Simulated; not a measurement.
# SrYInC6N6: one candidate of a structure search, part 2 of 3

The task: take a trial cell of SrYInC6N6 to zero force and stress.

DFT PBE, scalar-relativistic, plane waves, PAW. Earlier steps stand in the parts before.

### Step 4. A loose first relaxation

Contents of input.yaml:

```yaml
crystal:
  lattice:
    - [0.0, 5.3735, 5.3735]
    - [5.3735, 0.0, 5.3735]
    - [5.3735, 5.3735, 0.0]
  atoms:
    - { symbol: Sr, position: [0.75, 0.75, 0.75] }
    - { symbol: "Y", position: [0.0, 0.0, 0.0] }
    - { symbol: In, position: [0.5, 0.5, 0.5] }
    - { symbol: C, position: [0.80403834, 0.19596166, 0.19596166] }
    - { symbol: C, position: [0.19596166, 0.19596166, 0.80403834] }
    - { symbol: C, position: [0.80403834, 0.19596166, 0.80403834] }
    - { symbol: C, position: [0.19596166, 0.80403834, 0.80403834] }
    - { symbol: C, position: [0.80403834, 0.80403834, 0.19596166] }
    - { symbol: C, position: [0.19596166, 0.80403834, 0.19596166] }
    - { symbol: "N", position: [0.69517075, 0.30482925, 0.30482925] }
    - { symbol: "N", position: [0.30482925, 0.30482925, 0.69517075] }
    - { symbol: "N", position: [0.69517075, 0.30482925, 0.69517075] }
    - { symbol: "N", position: [0.30482925, 0.69517075, 0.69517075] }
    - { symbol: "N", position: [0.69517075, 0.69517075, 0.30482925] }
    - { symbol: "N", position: [0.30482925, 0.69517075, 0.30482925] }
basis:
  ecutwfc: 420
kpoints:
  mp_grid: { grid: [4, 4, 4] }
hamiltonian:
  xc: pbe
scf:
  occupations: { method: gaussian, width: 0.1 }
  lower_state_search: "off"
output:
  forces: true
  stress: true
  eigenvalues: true
relax:
  adjacent_minimum: "off"
  f_tol: 0.04
  max_steps: 70
  cell: { stress_tol: 0.4 }
```

Launch:

```sh
> dft run input.yaml --threads 1 --pin off --max-ram 2560MiB --backend cpu --events-out ev --progress --plain --runs-dir out
```

Standard output:

```text
Warning: RAYON_NUM_THREADS=1 ignored (pool sized by the plan → 1); use --threads N
Engine: dft, x86_64-unknown-linux-gnu
Pseudopotentials: kind: paw
Pseudopotential: Sr, paw, valence charge 10, recommended cutoff 420 eV (normal), Sr.paw
Pseudopotential: Y, paw, valence charge 11, recommended cutoff 420 eV (normal), Y.paw
Pseudopotential: In, paw, valence charge 13, recommended cutoff 420 eV (normal), In.paw
Pseudopotential: C, paw, valence charge 4, recommended cutoff 420 eV (normal), C.paw
Pseudopotential: N, paw, valence charge 5, recommended cutoff 420 eV (normal), N.paw
Functional definition: PBE
  parameter kappa = 0.804
  parameter beta = 0.06672455060314922
  exchange = pbe_x(kappa = kappa, mu = beta*pi^2/3)
  correlation = pbe_c(beta = beta)
Crystal: 15 atoms, lattice volume = 310.314 Å³
Basis set: ecut = 420 eV, 5985 PW (Γ), exchange–correlation on 108×108×108 points (8 copies of the dense FFT grid, shifted against one another)
Bands: 59, of which v1, the nominal top of the filled ones, is band 44 counted from 1 (43 counted from 0)
Symmetry: 24 space group operations
Space group: F-43m (ITA 216), of the structure as read, at distance tolerance 6.8e-5 Å
k-points: 8 of 64 (time reversal used)
Non-local potential: Sr, projectors of the file, l = 0: 3, l = 1: 2, l = 2: 2
Non-local potential: Y, projectors of the file, l = 0: 3, l = 1: 2, l = 2: 2, l = 3: 1
Non-local potential: In, projectors of the file, l = 0: 2, l = 1: 2, l = 2: 2, l = 3: 2
Non-local potential: C, projectors of the file, l = 0: 2, l = 1: 2, l = 2: 1
Non-local potential: N, projectors of the file, l = 0: 2, l = 1: 2, l = 2: 1
PAW form: soft (Blöchl's): semilocal exchange-correlation on the pseudo side does not see the compensation charge
PAW one-centre angular grid: Sr, 110 points (default); XC on 64 Gauss nodes
PAW one-centre angular grid: Y, 590 points (default); XC on 64 Gauss nodes
PAW one-centre angular grid: In, 590 points (default); XC on 64 Gauss nodes
PAW one-centre angular grid: C, 110 points (default); XC on 64 Gauss nodes
PAW one-centre angular grid: N, 110 points (default); XC on 64 Gauss nodes
Initial density: superposition of atomic densities (neutral atoms: chi_scale 0, normalization atom), corrected by the library's trained network
Initial wavefunctions: pseudopotential atomic-orbital guess
Functional: x = pbe(κ = 0.804, μ = 0.2195149727645171), c = pbe(β = 0.06672455060314922)
SCF iter   1: F=—  HF=-16791.160938 eV  |F-HF|=—  |Δ(HF+E_count)|=         —  Δρ=6.22e-3  dr2=1.02e-1  ethr=1.77e-3  ⟨swp⟩=10.4  Hψ=2572  notcnv=0
preconditioner: auto → LDOS  [metal: Δε(μ)=0.022 eV  Ē_g=12.919 eV  σ=0.100 eV  W_gap=0.13  n_scr=58 (ndim 8)  ℏωp=19.3 eV  f_vac=0.224  D(μ)=11.64/eV (n_scr^D=88)  β→1.0]
SCF iter   2: F=—  HF=-16791.192275 eV  |F-HF|=—  |Δ(HF+E_count)|=   3.13e-2  Δρ=1.92e-3  dr2=4.32e-2  ethr=1.16e-4  ⟨swp⟩=2.0  Hψ=742  notcnv=0  defer=8
SCF iter   3: F=—  HF=-16791.191885 eV  |F-HF|=—  |Δ(HF+E_count)|=   3.90e-4  Δρ=1.38e-3  dr2=2.29e-2  ethr=4.90e-5  ⟨swp⟩=1.0  Hψ=419  notcnv=0  defer=8
SCF iter   4: F=—  HF=-16791.189477 eV  |F-HF|=—  |Δ(HF+E_count)|=   2.41e-3  Δρ=1.42e-3  dr2=1.34e-2  ethr=2.60e-5  ⟨swp⟩=2.1  Hψ=556  notcnv=0  defer=8
SCF iter   5: F=—  HF=-16791.187820 eV  |F-HF|=—  |Δ(HF+E_count)|=   1.66e-3  Δρ=4.16e-4  dr2=1.31e-3  ethr=1.52e-5  ⟨swp⟩=2.0  Hψ=573  notcnv=0  defer=8
SCF iter   6: F=—  HF=-16791.187629 eV  |F-HF|=—  |Δ(HF+E_count)|=   1.90e-4  Δρ=1.82e-4  dr2=1.83e-4  ethr=1.49e-6  ⟨swp⟩=2.1  Hψ=603  notcnv=0  defer=8
SCF iter   7: F=—  HF=-16791.187634 eV  |F-HF|=—  |Δ(HF+E_count)|=   4.57e-6  Δρ=7.31e-5  dr2=3.42e-5  ethr=2.08e-7  ⟨swp⟩=2.0  Hψ=724  notcnv=0  defer=8
SCF iter   8: F=—  HF=-16791.187513 eV  |F-HF|=—  |Δ(HF+E_count)|=   1.21e-4  Δρ=3.10e-5  dr2=5.12e-6  ethr=3.89e-8  ⟨swp⟩=2.0  Hψ=664  notcnv=0  defer=11
SCF iter   9: F=—  HF=-16791.187515 eV  |F-HF|=—  |Δ(HF+E_count)|=   1.74e-6  Δρ=9.40e-6  dr2=3.82e-7  ethr=5.82e-9  ⟨swp⟩=2.0  Hψ=782  notcnv=0  defer=18
SCF iter  10: F=-16791.187515 eV  HF=-16791.187515 eV  |F-HF|=1.35e-8  |Δ(HF+E_count)|=   2.98e-7  Δρ=3.59e-6  dr2=6.55e-8  ethr=1.14e-10  ⟨swp⟩=11.6  Hψ=2364  notcnv=0
SCF 1 converged in 10 iterations: F = -16791.187515 eV  dr2 = 6.55e-8
relax step   1: F+E_penalty+E_count = -16791.18751489 eV  Δ(F+E_penalty+E_count) = +0.000e0 eV  max|allowed force component| = 3.617e0 eV/Å  Δτ_max = 0.0000 Å  P = +16.682 GPa  Ω = 310.314 Å³  (10 SCF iters, dr2 threshold 1.00e-7 eV, accepted)
[... from here on, the SCF cycles and remarks between the steps are left out ...]
relax step   2: F+E_penalty+E_count = -16795.65680959 eV  Δ(F+E_penalty+E_count) = -4.469e0 eV  max|allowed force component| = 5.813e-1 eV/Å  Δτ_max = 0.1253 Å  P = +5.439 GPa  Ω = 357.931 Å³  energy of the carried Pulay correction = -8.011e-2 eV  (9 SCF iters, dr2 threshold 1.50e-6 eV, accepted)
relax step   3: F+E_penalty+E_count = -16796.21647526 eV  Δ(F+E_penalty+E_count) = -5.597e-1 eV  max|allowed force component| = 3.315e-1 eV/Å  Δτ_max = 0.0165 Å  P = +0.803 GPa  Ω = 388.493 Å³  energy of the carried Pulay correction = -1.258e-1 eV  (8 SCF iters, dr2 threshold 1.50e-6 eV, accepted)
relax step   4: F+E_penalty+E_count = -16796.27230642 eV  Δ(F+E_penalty+E_count) = -5.583e-2 eV  max|allowed force component| = 9.120e-2 eV/Å  Δτ_max = 0.0235 Å  P = +0.098 GPa  Ω = 394.751 Å³  energy of the carried Pulay correction = -1.347e-1 eV  (7 SCF iters, dr2 threshold 1.50e-6 eV, accepted)
relax step   5: F+E_penalty+E_count = -16796.27444944 eV  Δ(F+E_penalty+E_count) = -2.143e-3 eV  max|allowed force component| = 4.093e-3 eV/Å  Δτ_max = 0.0072 Å  P = +0.002 GPa  Ω = 395.864 Å³  energy of the carried Pulay correction = -1.363e-1 eV  (6 SCF iters, dr2 threshold 5.20e-7 eV, accepted)
relax step   6: F+E_penalty+E_count = -16796.69846582 eV  Δ(F+E_penalty+E_count) = -4.240e-1 eV  max|allowed force component| = 3.101e-2 eV/Å  Δτ_max = 0.0000 Å  P = +1.232 GPa  Ω = 395.864 Å³  stress off target by 1.23e0 GPa  SCF on the basis re-selected at this cell (its energy is not comparable with the rows above)  (7 SCF iters)
relax step   7: F+E_penalty+E_count = -16796.71650955 eV  Δ(F+E_penalty+E_count) = -1.804e-2 eV  max|allowed force component| = 6.650e-1 eV/Å  Δτ_max = 0.0055 Å  P = -0.379 GPa  Ω = 407.073 Å³  energy of the carried Pulay correction = -1.759e-2 eV  (7 SCF iters, dr2 threshold 1.50e-6 eV, accepted)
relax step   8: F+E_penalty+E_count = -16796.72778276 eV  Δ(F+E_penalty+E_count) = -1.127e-2 eV  max|allowed force component| = 4.283e-2 eV/Å  Δτ_max = 0.0051 Å  P = -0.004 GPa  Ω = 408.536 Å³  energy of the carried Pulay correction = -2.015e-2 eV  (6 SCF iters, dr2 threshold 1.50e-6 eV, accepted)
relax step   9: F+E_penalty+E_count = -16796.72729094 eV  Δ(F+E_penalty+E_count) = +4.918e-4 eV  max|allowed force component| = 1.265e-3 eV/Å  Δτ_max = 0.0005 Å  P = +0.002 GPa  Ω = 408.859 Å³  energy of the carried Pulay correction = -2.073e-2 eV  (6 SCF iters, dr2 threshold 1.15e-7 eV, accepted)
relax step  10: F+E_penalty+E_count = -16796.74879411 eV  Δ(F+E_penalty+E_count) = -2.150e-2 eV  max|allowed force component| = 2.239e-4 eV/Å  Δτ_max = 0.0000 Å  P = +0.011 GPa  Ω = 408.859 Å³  stress off target by 1.11e-2 GPa  SCF on the basis re-selected at this cell (its energy is not comparable with the rows above)  (4 SCF iters)
basis re-selected at this cell: Δ(F+E_penalty+E_count) = -2.150e-2 eV, ΔP = +0.009 GPa vs the last step (what re-selecting the basis moved, of the pressure what is left beyond the Pulay correction that the steps carried, after the strain that the cell walked since its last selection, with what the two solves' SCF thresholds leave and, on support functions, any second-order correction that the steps lacked; it is no measure of the basis error at this ecutwfc). This SCF's stress stands 1.11e-2 GPa from its target on what of the cell is left free (relax.cell.stress_tol is 4.00e-1 GPa) and its largest allowed force component is 2.24e-4 eV/Å (relax.f_tol is 4.00e-2 eV/Å): within both
SCF converged after 4 iterations
Free energy (F): -16796.748794 eV
Harris-Foulkes:  -16796.748794 eV  (|F-HF|=2.55e-10)
Internal energy: -16796.731227 eV  (E = F + TS)
E sigma→0 (E₀):  -16796.740011 eV
Entropy (-TS):   -0.017567 eV (-1.171 meV/atom)
Fermi energy:    2.749770 eV
--- Per-component energies (eV) ---
  E_band       = -883.286024
  E_kinetic    = 2065.332719
  E_local      = -8313.867967  (includes V_loc(G=0)·N_el)
  E_nonlocal   = 1079.193873
  E_hartree    = 3044.048887
  E_xc         = -1184.691206
  E_vxc        = -1239.440146  (∫ρ·V_xc dr)
  E_paw        = -11041.233356  (= ΣΔE_a)
  E_vpaw       = -562.598255  (= ΣTr[D̂ρ^β])
  E_aug_tail   = 0.000651  (compensation charges beyond the density's cutoff)
  E_ewald      = -2445.514829
  E_smearing   = -0.017567  (= −TS)
  E_closure    = 0.000000  (closes the sum)
  Σ components = -16796.748794   (vs F -16796.748794, Δ=0.00e0)
--- Forces (eV/Å), atoms counted from 1 ---
  atom   1  Sr     0.00000000    -0.00000000    -0.00000000
  atom   2  Y     -0.00000000    -0.00000000    -0.00000000
  atom   3  In     0.00000000     0.00000000     0.00000000
  atom   4  C      0.00019431    -0.00000000    -0.00000000
  atom   5  C     -0.00000000    -0.00000000     0.00019431
  atom   6  C      0.00000000    -0.00019431    -0.00000000
  atom   7  C     -0.00019431     0.00000000    -0.00000000
  atom   8  C      0.00000000    -0.00000000    -0.00019431
  atom   9  C     -0.00000000     0.00019431    -0.00000000
  atom  10  N     -0.00022389     0.00000000     0.00000000
  atom  11  N     -0.00000000     0.00000000    -0.00022389
  atom  12  N     -0.00000000     0.00022389    -0.00000000
  atom  13  N      0.00022389     0.00000000     0.00000000
  atom  14  N      0.00000000     0.00000000     0.00022389
  atom  15  N     -0.00000000    -0.00022389     0.00000000
  max |Σ_I F_I| component: 3.93e-17 eV/Å
--- Stress (GPa, compression-positive) ---
        0.011068       0.000000       0.000000
        0.000000       0.011068       0.000000
        0.000000       0.000000       0.011068
  P = ⅓ Tr σ = 0.0111 GPa (0.111 kbar)
--- Band table (eV; the first three rows and the last of 8) ---
  k-point 0: bands = ["-40.6009", "-35.8551", "-20.6359", "-20.6359", "-20.6359", "-17.7486", "-17.7486", "-17.7486", "-16.8149", "-16.6985", "-16.6985", "-16.6540", "-16.6540", "-16.6540", "-13.4319", "-13.4319", "-13.1852", "-13.1852", "-13.1852", "-8.2999", "-6.2070", "-6.2070", "-6.2070", "-4.7946", "-4.7946", "-4.0736", "-3.2822", "-3.2822", "-3.2822", "-2.8526", "-2.8526", "-2.8526", "-2.7476", "-2.7476", "-2.7476", "-2.4189", "-2.4189", "-2.4189", "-2.3329", "-2.3329", "-2.3329", "-2.2446", "-2.2446", "2.5764", "2.7640", "2.7640", "2.7640", "4.1475", "4.1475", "4.1475", "4.2850", "4.2850", "5.0399", "5.0399", "5.0399", "5.2908", "5.4983", "5.4983", "5.4983"]
[... 3 lines left out ...]
--- Relaxed structure (8 steps of the walk, 8 accepted, 2 SCFs on fresh bases) ---
  F+E_penalty+E_count = -16796.74879411 eV   max|allowed force component| = 2.239e-4 eV/Å   (the final SCF, on the basis selected at the relaxed cell)
  cell:  # Å, volume = 408.8588 Å³
    - [2.90753014620654e-33, 5.890892711514941, 5.890892711514941]
    - [5.890892711514941, 6.21475108535176e-33, 5.890892711514941]
    - [5.890892711514941, 5.890892711514941, 9.657312039650988e-33]
  atoms:
    - { symbol: Sr, position: [0.75, 0.75, 0.75] }
    - { symbol: Y, position: [-7.899230492752857e-19, -4.990403597805562e-19, 4.590229724396622e-19] }
    - { symbol: In, position: [0.5000000000000001, 0.5000000000000001, 0.5000000000000001] }
    - { symbol: C, position: [0.7869536829989766, 0.2130463170010236, 0.2130463170010236] }
    - { symbol: C, position: [0.2130463170010236, 0.2130463170010236, 0.7869536829989766] }
    - { symbol: C, position: [0.7869536829989765, 0.21304631700102372, 0.7869536829989764] }
    - { symbol: C, position: [0.21304631700102372, 0.7869536829989765, 0.7869536829989764] }
    - { symbol: C, position: [0.7869536829989765, 0.7869536829989765, 0.21304631700102372] }
    - { symbol: C, position: [0.2130463170010236, 0.7869536829989766, 0.2130463170010236] }
    - { symbol: N, position: [0.6873986065405926, 0.3126013934594076, 0.3126013934594075] }
    - { symbol: N, position: [0.3126013934594076, 0.3126013934594076, 0.6873986065405926] }
    - { symbol: N, position: [0.6873986065405925, 0.31260139345940774, 0.6873986065405925] }
    - { symbol: N, position: [0.31260139345940774, 0.6873986065405925, 0.6873986065405925] }
    - { symbol: N, position: [0.6873986065405925, 0.6873986065405925, 0.31260139345940774] }
    - { symbol: N, position: [0.3126013934594076, 0.6873986065405926, 0.3126013934594075] }
```

Wall time 83 s (1 thread of Intel Xeon Platinum 8488C (Sapphire Rapids), shared host); peak memory 0.74 GiB.

The steps of the relaxation:

| step | E - E(step 1) (eV/cell) | largest force component (eV/Å) | pressure (GPa) | volume (Å³) |
| --- | --- | --- | --- | --- |
| 1 | 0.0000 | 3.6174 | 16.68 | 310.31 |
| 2 | -4.4693 | 0.5813 | 5.44 | 357.93 |
| 3 | -5.0290 | 0.3315 | 0.80 | 388.49 |
| 4 | -5.0848 | 0.0912 | 0.10 | 394.75 |
| 5 | -5.0869 | 0.0041 | 0.00 | 395.86 |
| 6 | -5.5110 | 0.0310 | 1.23 | 395.86 |
| 7 | -5.5290 | 0.6650 | -0.38 | 407.07 |
| 8 | -5.5403 | 0.0428 | 0.00 | 408.54 |
| 9 | -5.5398 | 0.0013 | 0.00 | 408.86 |
| 10 | -5.5613 | 0.0002 | 0.01 | 408.86 |

Step 1 is the start. Steps 6, 10 each repeat the geometry before them on a plane-wave basis chosen anew, so the energy can jump there without any move.

|  | before | after | change |
| --- | --- | --- | --- |
| a (Å) | 7.599 | 8.331 | +9.6 % |
| b (Å) | 7.599 | 8.331 | +9.6 % |
| c (Å) | 7.599 | 8.331 | +9.6 % |
| volume (Å³/atom) | 20.69 | 27.26 | +31.8 % |
| shortest distance (Å) | 1.170 | 1.173 | +0.3 % |
| space group (0.01 Å) | F-43m | F-43m | same |

The run keeps the 24 symmetry operations of the start, so it could not have lowered the symmetry.

[end of part 2 of 3]
